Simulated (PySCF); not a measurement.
# Ho2O2F2: forces at shaken geometries

Aim: move all atoms of relaxed Ho2O2F2 at random and read energies and forces. The structure is generated, not taken from experiment.

Computed with PySCF 2.14.0. Level: B3LYP, Ho lcecp-1-SVP with ECP56, O def2-SVP, F def2-SVP; scalar-relativistic core potentials, no spin–orbit coupling.

6 further runs of the same task are left out: 2 for a known fault of the program, 4 that didn't finish.

### 1 The system as given

6 atoms, charge 0, spin multiplicity 1.

Bond lengths: Ho1–Ho2 3.131 Å, Ho1–O3 2.060 Å, Ho1–O4 2.060 Å, Ho1–F5 2.030 Å, Ho2–O3 2.060 Å, Ho2–O4 2.060 Å, Ho2–F6 2.030 Å. Angles: Ho2–Ho1–O3 40.5°, Ho2–Ho1–O4 40.5°, Ho2–Ho1–F5 123.0°, O3–Ho1–O4 81.1°, O3–Ho1–F5 114.5°, O4–Ho1–F5 114.5°, Ho1–Ho2–O3 40.5°, Ho1–Ho2–O4 40.5°, Ho1–Ho2–F6 123.0°, O3–Ho2–O4 81.1°, O3–Ho2–F6 114.5°, O4–Ho2–F6 114.5°, Ho1–O3–Ho2 98.9°, Ho1–O4–Ho2 98.9°.

Coordinates:

```
Ho    0.0000    0.6356    1.4308
Ho    0.0000   -0.6356   -1.4308
O     1.3395    0.0000    0.0000
O    -1.3395    0.0000    0.0000
F     0.0000   -0.4701    3.1335
F     0.0000    0.4701   -3.1335
```

Formal oxidation states: Ho +3. Each metal's 10 4f electrons lie in its core potential, so multiplicities, spins and levels count the valence alone. An earlier session relaxed this geometry at B3LYP, Ho lcecp-1-SVP with ECP56, O def2-SVP, F def2-SVP (singlet, point group C2h).

Its energy there is -425.594177 Eh.

### 2 Atoms moved at random, σ = 0.06 Å

run.py (the lines that set the calculation)

```python
mol = gto.M(atom='''
Ho     0.03365     0.75282     1.44166
Ho     0.01013    -0.69755    -1.43582
O      1.27152    -0.02713    -0.08847
O     -1.36360    -0.02710     0.02299
F      0.08718    -0.41864     3.15953
F     -0.03888     0.41760    -3.09989''',
    basis={'Ho': 'lcecp-1-SVP', 'O': 'def2-SVP', 'F': 'def2-SVP'},
    ecp={'Ho': 'lcecp-1-SVP'},
    charge=0, spin=0)
mf = dft.RKS(mol, xc='B3LYP')
mf.grids.atom_grid = (50, 194)  # f atoms: unpruned, at least (60, 302)
mf = mf.density_fit()  # fitting sets: Ho AutoAux, O def2-universal-JKFIT, F def2-universal-JKFIT
mf.conv_tol = 1e-08; mf.max_cycle = 55
mf.kernel(dm0)  # dm0: the density of the relaxed state
```

Run with:

```sh
$ OMP_NUM_THREADS=2 python run.py
```

Standard output:

```text
init E= -425.559123552707
  HOMO = -0.256497629222131  LUMO = -0.0896956732657041  gap/eV = 4.53891
cycle= 1 E= -425.583149689564  delta_E= -0.024  |g|= 0.0564  |ddm|= 0.36
  HOMO = -0.236341508823174  LUMO = -0.0890791331784934  gap/eV = 4.00721
cycle= 2 E= -425.579920539252  delta_E= 0.00323  |g|= 0.139  |ddm|= 0.187
  HOMO = -0.249001812671574  LUMO = -0.0877593611701688  gap/eV = 4.38763
cycle= 3 E= -425.584052874084  delta_E= -0.00413  |g|= 0.0188  |ddm|= 0.113
  HOMO = -0.24801083654698  LUMO = -0.0869359840636218  gap/eV = 4.38307
cycle= 4 E= -425.584108485814  delta_E= -5.56e-05  |g|= 0.00998  |ddm|= 0.0229
  HOMO = -0.248233803118916  LUMO = -0.0870367910788291  gap/eV = 4.38639
cycle= 5 E= -425.584126407051  delta_E= -1.79e-05  |g|= 0.00289  |ddm|= 0.00837
  HOMO = -0.248407153814739  LUMO = -0.0871352004768663  gap/eV = 4.38843
cycle= 6 E= -425.584127587638  delta_E= -1.18e-06  |g|= 0.00183  |ddm|= 0.00362
  HOMO = -0.248369486842307  LUMO = -0.0871231047864518  gap/eV = 4.38774
cycle= 7 E= -425.584128242682  delta_E= -6.55e-07  |g|= 0.000496  |ddm|= 0.00159
  HOMO = -0.248385901659812  LUMO = -0.0871059492040487  gap/eV = 4.38865
cycle= 8 E= -425.584128291583  delta_E= -4.89e-08  |g|= 9.59e-05  |ddm|= 0.000536
  HOMO = -0.248382905964682  LUMO = -0.0871100722101325  gap/eV = 4.38846
cycle= 9 E= -425.584128294338  delta_E= -2.75e-09  |g|= 2.72e-05  |ddm|= 0.000171
  HOMO = -0.248378625853092  LUMO = -0.087109041543679  gap/eV = 4.38837
Extra cycle  E= -425.584128293863  delta_E= 4.75e-10  |g|= 5.78e-05  |ddm|= 6.71e-05
converged SCF energy = -425.584128293863
```

Wall time 8.7 s (2 threads of Arm Neoverse V2, shared host).

It gives: E = -425.584128 Eh (+0.273 eV from the relaxed state), HOMO -6.76 eV, LUMO -2.37 eV, Mulliken charge on Ho1 +1.10 e, largest force component 2.045 eV/Å. 

```csv
atom,Fx,Fy,Fz (eV/Å)
Ho1,-0.629,-2.045,-1.229
Ho2,-1.556,-0.545,0.237
O3,1.181,1.034,1.663
O4,0.967,0.514,0.654
F5,0.012,0.713,-0.821
F6,0.027,0.329,-0.504
```

### 3 Atoms moved at random, σ = 0.06 Å

run.py (the lines that set the calculation)

```python
mol = gto.M(atom='''
Ho     0.02488     0.64095     1.43548
Ho    -0.03762    -0.55653    -1.39821
O      1.31905    -0.10015    -0.06390
O     -1.36724     0.03357    -0.02263
F      0.03387    -0.49371     3.13819
F      0.02706     0.47587    -3.08893''',
    basis={'Ho': 'lcecp-1-SVP', 'O': 'def2-SVP', 'F': 'def2-SVP'},
    ecp={'Ho': 'lcecp-1-SVP'},
    charge=0, spin=0)
mf = dft.RKS(mol, xc='B3LYP')
mf.grids.atom_grid = (50, 194)  # f atoms: unpruned, at least (60, 302)
mf = mf.density_fit()  # fitting sets: Ho AutoAux, O def2-universal-JKFIT, F def2-universal-JKFIT
mf.conv_tol = 1e-08; mf.max_cycle = 55
mf.kernel(dm0)  # dm0: the density of the relaxed state
```

Run with:

```sh
$ OMP_NUM_THREADS=2 python run.py
```

Standard output:

```text
init E= -425.605254320951
  HOMO = -0.278062247431854  LUMO = -0.0915407423427299  gap/eV = 5.07551
cycle= 1 E= -425.583447677854  delta_E= 0.0218  |g|= 0.0541  |ddm|= 0.329
  HOMO = -0.261755591304533  LUMO = -0.090360194667678  gap/eV = 4.66391
cycle= 2 E= -425.582681121144  delta_E= 0.000767  |g|= 0.0846  |ddm|= 0.176
  HOMO = -0.270610433102883  LUMO = -0.0887218357822164  gap/eV = 4.94944
cycle= 3 E= -425.584131270278  delta_E= -0.00145  |g|= 0.0309  |ddm|= 0.0917
  HOMO = -0.269150789341058  LUMO = -0.0883148289512214  gap/eV = 4.92080
cycle= 4 E= -425.584325555849  delta_E= -0.000194  |g|= 0.0052  |ddm|= 0.0319
  HOMO = -0.26927014934785  LUMO = -0.0885917672203101  gap/eV = 4.91651
cycle= 5 E= -425.584331070839  delta_E= -5.51e-06  |g|= 0.00211  |ddm|= 0.00684
  HOMO = -0.269323829834771  LUMO = -0.0886435296657495  gap/eV = 4.91656
cycle= 6 E= -425.584331646292  delta_E= -5.75e-07  |g|= 0.00116  |ddm|= 0.00226
  HOMO = -0.269250167320089  LUMO = -0.0886201722001106  gap/eV = 4.91519
cycle= 7 E= -425.584331845248  delta_E= -1.99e-07  |g|= 0.000673  |ddm|= 0.00123
  HOMO = -0.269285760110841  LUMO = -0.0886125468543342  gap/eV = 4.91637
cycle= 8 E= -425.584331934679  delta_E= -8.94e-08  |g|= 8.55e-05  |ddm|= 0.000532
  HOMO = -0.269286937504045  LUMO = -0.0886165221579788  gap/eV = 4.91629
cycle= 9 E= -425.584331936396  delta_E= -1.72e-09  |g|= 1.49e-05  |ddm|= 0.000122
  HOMO = -0.26928495618665  LUMO = -0.0886155263612164  gap/eV = 4.91627
Extra cycle  E= -425.584331936336  delta_E= 5.93e-11  |g|= 2.45e-05  |ddm|= 3.5e-05
converged SCF energy = -425.584331936336
```

Wall time 8.6 s (2 threads of Arm Neoverse V2, shared host).

It gives: E = -425.584332 Eh (+0.268 eV from the relaxed state), HOMO -7.33 eV, LUMO -2.41 eV, Mulliken charge on Ho1 +1.10 e, largest force component 2.289 eV/Å. 

```csv
atom,Fx,Fy,Fz (eV/Å)
Ho1,-0.056,-0.819,-0.371
Ho2,-0.721,-2.289,-1.930
O3,0.894,1.086,2.143
O4,-0.160,0.901,1.623
F5,-0.021,0.305,-0.380
F6,0.064,0.815,-1.085
```

### 4 Atoms moved at random, σ = 0.06 Å

run.py (the lines that set the calculation)

```python
mol = gto.M(atom='''
Ho     0.04416     0.64898     1.46098
Ho    -0.06494    -0.63875    -1.42194
O      1.23357     0.01995     0.06316
O     -1.24453    -0.02476    -0.11380
F      0.07550    -0.52610     3.08648
F     -0.04376     0.52068    -3.07489''',
    basis={'Ho': 'lcecp-1-SVP', 'O': 'def2-SVP', 'F': 'def2-SVP'},
    ecp={'Ho': 'lcecp-1-SVP'},
    charge=0, spin=0)
mf = dft.RKS(mol, xc='B3LYP')
mf.grids.atom_grid = (50, 194)  # f atoms: unpruned, at least (60, 302)
mf = mf.density_fit()  # fitting sets: Ho AutoAux, O def2-universal-JKFIT, F def2-universal-JKFIT
mf.conv_tol = 1e-08; mf.max_cycle = 55
mf.kernel(dm0)  # dm0: the density of the relaxed state
```

Run with:

```sh
$ OMP_NUM_THREADS=2 python run.py
```

Standard output:

```text
init E= -425.636348964975
  HOMO = -0.253198435709615  LUMO = -0.0804975137137698  gap/eV = 4.69943
cycle= 1 E= -425.573056517637  delta_E= 0.0633  |g|= 0.0741  |ddm|= 0.558
  HOMO = -0.255970919917434  LUMO = -0.08071576664883  gap/eV = 4.76894
cycle= 2 E= -425.573608368054  delta_E= -0.000552  |g|= 0.0652  |ddm|= 0.166
  HOMO = -0.2555208352454  LUMO = -0.0794750002245638  gap/eV = 4.79045
cycle= 3 E= -425.574223598468  delta_E= -0.000615  |g|= 0.0392  |ddm|= 0.0769
  HOMO = -0.255531887913357  LUMO = -0.0794353079683179  gap/eV = 4.79183
cycle= 4 E= -425.57452709481  delta_E= -0.000303  |g|= 0.00483  |ddm|= 0.0295
  HOMO = -0.255579568482477  LUMO = -0.0796842870024891  gap/eV = 4.78635
cycle= 5 E= -425.574531605236  delta_E= -4.51e-06  |g|= 0.00249  |ddm|= 0.00732
  HOMO = -0.255729477477637  LUMO = -0.079634402610207  gap/eV = 4.79179
cycle= 6 E= -425.574532610152  delta_E= -1e-06  |g|= 0.00121  |ddm|= 0.00269
  HOMO = -0.255592748709408  LUMO = -0.0795955791188283  gap/eV = 4.78913
cycle= 7 E= -425.574532868665  delta_E= -2.59e-07  |g|= 0.000409  |ddm|= 0.00123
  HOMO = -0.255628980123583  LUMO = -0.0795965725485345  gap/eV = 4.79009
cycle= 8 E= -425.574532900134  delta_E= -3.15e-08  |g|= 0.000143  |ddm|= 0.000421
  HOMO = -0.25561939386873  LUMO = -0.0796000795864427  gap/eV = 4.78973
cycle= 9 E= -425.574532904435  delta_E= -4.3e-09  |g|= 2.25e-05  |ddm|= 0.000163
  HOMO = -0.255625671083445  LUMO = -0.0796001604536134  gap/eV = 4.78990
Extra cycle  E= -425.574532904187  delta_E= 2.49e-10  |g|= 4.32e-05  |ddm|= 6.38e-05
converged SCF energy = -425.574532904187
```

Wall time 8.4 s (2 threads of Arm Neoverse V2, shared host).

It gives: E = -425.574533 Eh (+0.535 eV from the relaxed state), HOMO -6.96 eV, LUMO -2.17 eV, Mulliken charge on Ho1 +1.05 e, largest force component 3.245 eV/Å. 

```csv
atom,Fx,Fy,Fz (eV/Å)
Ho1,-1.257,0.462,-0.132
Ho2,2.316,-1.549,-2.289
O3,2.201,-0.385,-0.633
O4,-3.245,1.468,3.027
F5,0.032,-0.289,0.379
F6,-0.046,0.295,-0.352
```

### 5 Results

| σ (Å) | energy rise (eV) | harmonic estimate −½ F·u (eV) | largest force component (eV/Å) |
| --- | --- | --- | --- |
| 0.06 | 0.273 | 0.277 | 2.05 |
| 0.06 | 0.268 | 0.271 | 2.29 |
| 0.06 | 0.535 | 0.596 | 3.25 |

Every displacement raises the energy. For a harmonic well the rise equals −½ F·u; the two differ by at most 11 % here (a move with σ = 0.06 Å), from anharmonicity, the grid and the small forces left at the relaxed point. The bases are small and lack diffuse functions. Spin–orbit coupling is left out.
